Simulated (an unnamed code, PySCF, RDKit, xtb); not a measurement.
# Which structure has the formula CHBrO?, part 2 of 2

Given the formula CHBrO and nothing else, which arrangement of the atoms is the most stable in the gas at 298.15 K, and what are its properties?

xtb, the unnamed code and PySCF; isolated molecules. The steps go on from the part before.

## Step 13: Frequencies after a tight-binding relaxation (GFN2-xTB)

The input, start.xyz:

```xyz
4
c341a
C     -1.719537    -0.698582    -1.368428
Br    -2.060686     1.207072    -1.441729
O     -0.719964    -1.200916    -1.733126
H     -2.601917    -1.214515    -0.937065
```

Started as:

```
$ xtb start.xyz --gfn 2 --ohess tight
```

Output (excerpt; [...] marks lines left out):

```text
* xtb version 6.7.1
[...]
          :  # basis functions                  19          :
[...]
          :  # electrons                        18          :
[...]
          :  Hamiltonian                  GFN2-xTB          :
[...]
          :  net charge                          0          :
          :  unpaired electrons                  0          :
[...]
   *** convergence criteria satisfied after 13 iterations ***
[...]
   *** GEOMETRY OPTIMIZATION CONVERGED AFTER 8 ITERATIONS ***
[...]
   *** convergence criteria satisfied after 3 iterations ***
[...]
         ::                     SUMMARY                     ::
         :::::::::::::::::::::::::::::::::::::::::::::::::::::
         :: total energy             -10.770580998001 Eh    ::
         :: gradient norm              0.000065052972 Eh/a0 ::
         :: HOMO-LUMO gap              3.434166082705 eV    ::
         ::.................................................::
         :: SCC energy               -10.840024384354 Eh    ::
         :: -> isotropic ES            0.020635803616 Eh    ::
         :: -> anisotropic ES          0.001553014773 Eh    ::
         :: -> anisotropic XC         -0.000941874847 Eh    ::
         :: -> dispersion             -0.001575975582 Eh    ::
         :: repulsion energy           0.069443386354 Eh    ::
         :: add. restraining           0.000000000000 Eh    ::
         :: total charge              -0.000000000000 e     ::
         :::::::::::::::::::::::::::::::::::::::::::::::::::::
[...]
         9        2.0000           -0.4447536             -12.1024 (HOMO)
        10                         -0.3185504              -8.6682 (LUMO)
[...]
     #   Z          covCN         q      C6AA      α(0)
     1   6 C        2.695     0.272    22.408     7.747
     2  35 Br       0.954    -0.111   188.033    22.109
     3   8 O        0.893    -0.238    18.681     5.796
     4   1 H        0.925     0.077     2.007     2.215
[...]
molecular dipole:
                 x           y           z       tot (Debye)
 q only:       -0.511      -0.255       0.245
   full:       -0.463      -0.728       0.279       2.305
molecular quadrupole (traceless):
[...]
          | TOTAL ENERGY              -10.770580998014 Eh   |
          | TOTAL ENTHALPY            -10.748448593095 Eh   |
          | TOTAL FREE ENERGY         -10.779262000728 Eh   |
          | GRADIENT NORM               0.000065820131 Eh/α |
[...]
```

## Step 14: Electronic excitations (TD-PBE0/def2-SVPD)

An in-house driver calls PySCF's response routines at TD-PBE0/def2-SVPD; it has no typed input.

Output:

```text
coarse grid: 20168 points
cycle   1  E = -2687.1585786234  dE = -6.689e-01  |g| = 7.178e-01  |ddm| = 2.533e+00
cycle   2  E = -2686.6560018561  dE =  5.026e-01  |g| = 1.751e+00  |ddm| = 1.726e+00
cycle   3  E = -2687.2621549442  dE = -6.062e-01  |g| = 1.074e-01  |ddm| = 1.330e+00
cycle   4  E = -2687.2641179652  dE = -1.963e-03  |g| = 8.931e-02  |ddm| = 2.680e-01
cycle   5  E = -2687.2662361890  dE = -2.118e-03  |g| = 1.052e-02  |ddm| = 9.916e-02
cycle   6  E = -2687.2662635714  dE = -2.738e-05  |g| = 1.813e-03  |ddm| = 1.633e-02
cycle   7  E = -2687.2662643439  dE = -7.726e-07  |g| = 6.719e-04  |ddm| = 3.022e-03
final grid: 40864 points
cycle   8  E = -2687.2662601498  dE =  2.007e-08  |g| = 7.972e-04  |ddm| = 1.553e-03
cycle   9  E = -2687.2662598977  dE =  2.520e-07  |g| = 1.388e-03  |ddm| = 1.700e-03
cycle  10  E = -2687.2662602628  dE = -3.651e-07  |g| = 2.413e-04  |ddm| = 1.080e-03
cycle  11  E = -2687.2662602732  dE = -1.037e-08  |g| = 3.050e-05  |ddm| = 2.017e-04
cycle  12  E = -2687.2662602734  dE = -2.537e-10  |g| = 5.789e-06  |ddm| = 4.248e-05
converged SCF energy = -2687.2662602734

Static polarisability (au): isotropic 39.436, principal 29.168 34.937 54.204

Singlet excitations
state   eV       nm        f      main configurations
  1   4.8174    257.4   0.00000   H-1->L 0.73, H->L 0.27
  2   5.4498    227.5   0.00013   H->L 0.73, H-1->L 0.27
  3   5.9399    208.7   0.01467   H-2->L 0.82, H-1->L+1 0.12
  4   6.6707    185.9   0.00022   H->L+1 0.79, H-1->L+1 0.19
  5   6.7687    183.2   0.00005   H-2->L+1 0.98
  6   7.6059    163.0   0.36062   H-1->L+1 0.61, H->L+1 0.13, H-2->L 0.13
  7   8.4211    147.2   0.10248   H->L+2 0.86, H-1->L+2 0.11
  8   8.6186    143.9   0.10324   H-2->L+2 0.99

Triplet excitations (Tamm-Dancoff, eV): 4.2417 5.0593 5.2984
```

The roots found:

```tsv
excited state	energy (eV)	strength
1	4.817	0.0000
2	5.450	0.0001
3	5.940	0.0147
4	6.671	0.0002
5	6.769	0.0001
6	7.606	0.3606
7	8.421	0.1025
8	8.619	0.1032
```

## Step 15: NMR shieldings (GIAO PBE0/pcSseg-1)

An in-house driver calls PySCF's response routines at GIAO PBE0/pcSseg-1; it has no typed input.

Output:

```text
coarse grid: 20168 points
cycle   1  E = -2687.2479566989  dE = -7.913e-01  |g| = 1.000e+00  |ddm| = 1.904e+00
cycle   2  E = -2686.6988465072  dE =  5.491e-01  |g| = 1.875e+00  |ddm| = 1.563e+00
cycle   3  E = -2687.3472114537  dE = -6.484e-01  |g| = 3.184e-01  |ddm| = 1.424e+00
cycle   4  E = -2687.3655904147  dE = -1.838e-02  |g| = 8.875e-02  |ddm| = 3.191e-01
cycle   5  E = -2687.3673615214  dE = -1.771e-03  |g| = 4.248e-02  |ddm| = 1.236e-01
cycle   6  E = -2687.3677845211  dE = -4.230e-04  |g| = 6.060e-03  |ddm| = 4.010e-02
cycle   7  E = -2687.3677903806  dE = -5.859e-06  |g| = 1.413e-03  |ddm| = 7.436e-03
final grid: 40864 points
cycle   8  E = -2687.3677922793  dE =  2.811e-07  |g| = 2.097e-03  |ddm| = 2.809e-03
cycle   9  E = -2687.3677901451  dE =  2.134e-06  |g| = 4.032e-03  |ddm| = 3.394e-03
cycle  10  E = -2687.3677929616  dE = -2.816e-06  |g| = 4.811e-04  |ddm| = 2.406e-03
cycle  11  E = -2687.3677929932  dE = -3.164e-08  |g| = 3.220e-05  |ddm| = 3.634e-04
cycle  12  E = -2687.3677929934  dE = -2.292e-10  |g| = 1.518e-05  |ddm| = 4.036e-05
converged SCF energy = -2687.3677929934

GIAO shielding tensors (ppm)
atom      isotropic    diamagn.    paramagn.     s11        s22        s33       span
  0 C        7.798     245.519    -237.720    -93.448     50.976     65.868    159.316
  1 Br    1496.339    3124.020   -1627.681    466.681   1285.978   2736.357   2269.677
  2 O     -329.027     399.697    -728.725   -811.956   -433.625    258.499   1070.455
  3 H       21.207      25.363      -4.156     16.418     19.237     27.966     11.548
```

Isotropic shieldings, averaged over atoms that the bond graph makes equivalent (absolute, not shifts; non-relativistic, which misses 10 ppm and more beside bromine and heavier atoms):

```tsv
atoms	shielding (ppm)
C1	7.8
Br2	1496.3
O3	-329.0
H4	21.21
```

## Step 16: The cation at the same geometry (PBE0/def2-TZVPD)

The input, input.yaml:

```yaml
crystal:
  periodic: [false, false, false]
  atoms:
    - {symbol: C, position_ang: [-1.719537, -0.698582, -1.368428]}
    - {symbol: Br, position_ang: [-2.060686, 1.207072, -1.441729]}
    - {symbol: O, position_ang: [-0.719964, -1.200916, -1.733126]}
    - {symbol: H, position_ang: [-2.601917, -1.214515, -0.937065]}
basis:
  gaussian:
    orbitals: def2-TZVPD
total_charge: 1
magnetization:
  spin_polarized: true
  initial_magnetization: 1
hamiltonian:
  xc: {name: PBE0}
```

Started as:

```
$ dft run input.yaml --threads 1 --pin off --max-ram 2610MiB --events-out events.jsonl --progress --plain --runs-dir runs
```

Output:

```text
Warning: RAYON_NUM_THREADS=1 ignored (pool sized by the plan → 1); use --threads N
Functional definition: PBE0
  name "PBE0"
  parameter a = 0.25
  parameter kappa = 0.804
  parameter beta = 0.06672455060314922
  exchange = (1 - a)*pbe_x(kappa = kappa, mu = beta*pi^2/3) + a*exact_x
  correlation = pbe_c(beta = beta)
881 factors; their error is unknown
mean field evaluation 1: about -73103.4036 eV, gradient 7.0e1 eV
mean field evaluation 2: about -72884.5146 eV, gradient 1.7e2 eV
mean field evaluation 4: about -73120.3315 eV, gradient 3.3e1 eV
mean field evaluation 8: about -73124.3838 eV, gradient 9.1e-2 eV
mean field evaluation 16: about -73124.6627 eV, gradient 4.5e0 eV
mean field evaluation 32: about -73124.9285 eV, gradient 2.1e-5 eV
mean field -73124.92849616 eV, -2687.2915563771 hartree, gradient 1.3e-5 eV, S^2 0.765545; 4 other end points of the search recorded, 0 dependent functions left out
reference -73124.92851878 eV, -2687.2915572085 hartree; 25, 24 occupied and 118, 119 virtual orbitals, 881 factors
Total energy: -73124.92851878 eV, -2687.2915572085 hartree
```

Run time: 55 s. Hardware: 1 thread of Intel Xeon at 2.50GHz (Skylake/Cascade Lake), shared host; peak memory 0.51 GiB.

Difference from the parent: 11.17 eV.

## Step 17: The anion at the same geometry (PBE0/def2-TZVPD)

The input, input.yaml:

```yaml
crystal:
  periodic: [false, false, false]
  atoms:
    - symbol: C
      position_ang: [-1.719537, -0.698582, -1.368428]
    - symbol: Br
      position_ang: [-2.060686, 1.207072, -1.441729]
    - symbol: O
      position_ang: [-0.719964, -1.200916, -1.733126]
    - symbol: H
      position_ang: [-2.601917, -1.214515, -0.937065]
basis:
  gaussian:
    orbitals: def2-TZVPD
total_charge: -1
hamiltonian:
  xc: {name: PBE0}
scf:
  lower_state_search: "off"
magnetization:
  spin_polarized: true
  initial_magnetization: 1
```

Started as:

```
$ dft run input.yaml --threads 1 --pin off --max-ram 2610MiB --events-out events.jsonl --progress --plain --runs-dir runs
```

Output (excerpt; [...] marks lines left out):

```text
Warning: RAYON_NUM_THREADS=1 ignored (pool sized by the plan → 1); use --threads N
Functional definition: PBE0
  name "PBE0"
[...]
881 factors; their error is unknown
[...]
mean field -73135.65835253 eV, -2687.6858713258 hartree, gradient 4.1e-6 eV, S^2 0.754661; 0 other end points of the search recorded, 0 dependent functions left out
reference -73135.65839036 eV, -2687.6858727158 hartree; 26, 25 occupied and 117, 118 virtual orbitals, 881 factors
Total energy: -73135.65839036 eV, -2687.6858727158 hartree
Checks for a lower state left out: stability, starts, cluster_reference, orbital_swaps, neighbouring_geometries, increment
```

Wall time 13 s (1 thread of Intel Xeon at 2.50GHz (Skylake/Cascade Lake), shared host).

Parent less the species with the added electron: -0.44 eV. The extra electron isn't bound at this geometry, so the number measures the basis, not the molecule.

## Step 18: The triplet at the same geometry (PBE0/def2-TZVPD)

The input, input.yaml:

```yaml
crystal:
  periodic: [false, false, false]
  atoms:
    - {symbol: C, position_ang: [-1.719537, -0.698582, -1.368428]}
    - {symbol: Br, position_ang: [-2.060686, 1.207072, -1.441729]}
    - {symbol: O, position_ang: [-0.719964, -1.200916, -1.733126]}
    - {symbol: H, position_ang: [-2.601917, -1.214515, -0.937065]}
basis:
  gaussian: {orbitals: def2-TZVPD}
magnetization: {spin_polarized: true, initial_magnetization: 2}
hamiltonian: {xc: pbe0}
```

Started as:

```
$ dft run input.yaml --threads 1 --pin off --max-ram 2610MiB --events-out events.jsonl --progress --plain --runs-dir runs
```

Output:

```text
Warning: RAYON_NUM_THREADS=1 ignored (pool sized by the plan → 1); use --threads N
Functional definition: PBE0
  name "PBE0"
  parameter a = 0.25
  parameter kappa = 0.804
  parameter beta = 0.06672455060314922
  exchange = (1 - a)*pbe_x(kappa = kappa, mu = beta*pi^2/3) + a*exact_x
  correlation = pbe_c(beta = beta)
881 factors; their error is unknown
mean field evaluation 1: about -73120.1335 eV, gradient 4.8e1 eV
mean field evaluation 2: about -73010.8028 eV, gradient 1.4e2 eV
mean field evaluation 4: about -73130.7170 eV, gradient 1.5e1 eV
mean field evaluation 8: about -73131.6147 eV, gradient 1.8e-1 eV
mean field evaluation 16: about -73131.9448 eV, gradient 3.4e-3 eV
mean field evaluation 32: about -73131.9224 eV, gradient 1.9e0 eV
mean field -73131.94482587 eV, -2687.5494017379 hartree, gradient 3.0e-5 eV, S^2 2.009721; 4 other end points of the search recorded, 0 dependent functions left out
reference -73131.94486096 eV, -2687.5494030275 hartree; 26, 24 occupied and 117, 119 virtual orbitals, 881 factors
Total energy: -73131.94486096 eV, -2687.5494030275 hartree
```

Wall time 24 s (1 thread of Intel Xeon at 2.50GHz (Skylake/Cascade Lake), shared host).

It lies 4.16 eV above the singlet.

## Step 19: Stability of the closed-shell solution (PBE0/def2-SVP)

The input, job.py:

```python
from pyscf import gto, dft

mol = gto.M(
    atom=[
    ('C', (-1.719537, -0.698582, -1.368428)),
    ('Br', (-2.060686, 1.207072, -1.441729)),
    ('O', (-0.719964, -1.200916, -1.733126)),
    ('H', (-2.601917, -1.214515, -0.937065)),
],
    basis='def2-svp',
    verbose=3,
    charge=0,
    max_memory=1860,
)

mf = dft.RKS(mol, xc='pbe0')
mf = mf.density_fit(auxbasis='def2-universal-jkfit')
mf.grids.level = 3
mf.max_cycle = 100
mf.kernel()
if not mf.converged:
    mf = mf.newton().run(mf.mo_coeff, mf.mo_occ)

e_tot = mf.e_tot
print('Final energy', e_tot)
mo_i, mo_e, stable_i, stable_e = mf.stability(internal=True, external=True, return_status=True)
print('stable: internal', stable_i, 'external', stable_e)
```

Started as:

```
$ OMP_NUM_THREADS=1 python job.py
```

Output:

```text
converged SCF energy = -2687.25446818192
Final energy -2687.2544681819236
<class 'pyscf.df.df_jk.DFRKS'> wavefunction is stable in the internal stability analysis
<class 'pyscf.df.df_jk.DFRKS'> wavefunction is stable in the real -> complex stability analysis
<class 'pyscf.df.df_jk.DFRKS'> wavefunction is stable in the RHF/RKS -> UHF/UKS stability analysis
stable: internal True external True
```

## Step 20: Results

The summary covers parts 1 to 2.

| quantity | value |
| --- | --- |
| lowest structure found | O=CBr, singlet, Cs |
| next finalist | O[C]Br, singlet, 45.9 kcal/mol higher in G |
| share at equilibrium, among the finalists | 100.0 % |
| funnel | 10 starts, 5 minima at GFN2-xTB, 6 screening runs, 3 relaxed, 3 ranked |
| harmonic wavenumbers, lowest and highest (PBE0-D3(BJ)/def2-SVP) | 375 and 3063 cm⁻¹ |
| rotational constants, same geometry | 2.513, 0.1355, 0.1285 cm⁻¹ |
| dipole moment (PBE0/def2-TZVPD) | 1.77 D |
| HOMO energy (PBE0/def2-TZVPD) | -8.79 eV |
| LUMO energy (PBE0/def2-TZVPD) | -1.75 eV |
| HOMO–LUMO gap (PBE0/def2-TZVPD) | 7.04 eV |
| lowest excitation (TD-PBE0/def2-SVPD) | 4.82 eV (f = 0.000) |
| strongest of the states computed, same level | 7.61 eV (f = 0.361) |
| lowest triplet excitation, same level, Tamm-Dancoff | 4.24 eV |
| vertical ionisation energy | 11.17 eV |
| vertical electron affinity | -0.44 eV (unbound: the value depends on the basis) |
| vertical triplet less singlet | +4.16 eV |

What this shows: The lowest structure found is `O=CBr`. The margin of 45.9 kcal/mol over the next finalist is beyond the usual error of the last level; it says nothing of structures that weren't ranked. GFN2-xTB, HF/STO-3G, r2SCAN-D4/def2-SVP, PBE0-D3(BJ)/def2-SVP, HF/def2-TZVPP and MP2/def2-TZVPP already put its bonding pattern lowest among the structures in one piece. Lowest found is not proven lowest: the search is finite, and each finalist counts with one conformer. The lowest isomer need not be the one that is made and kept in a bottle, which depends on barriers.
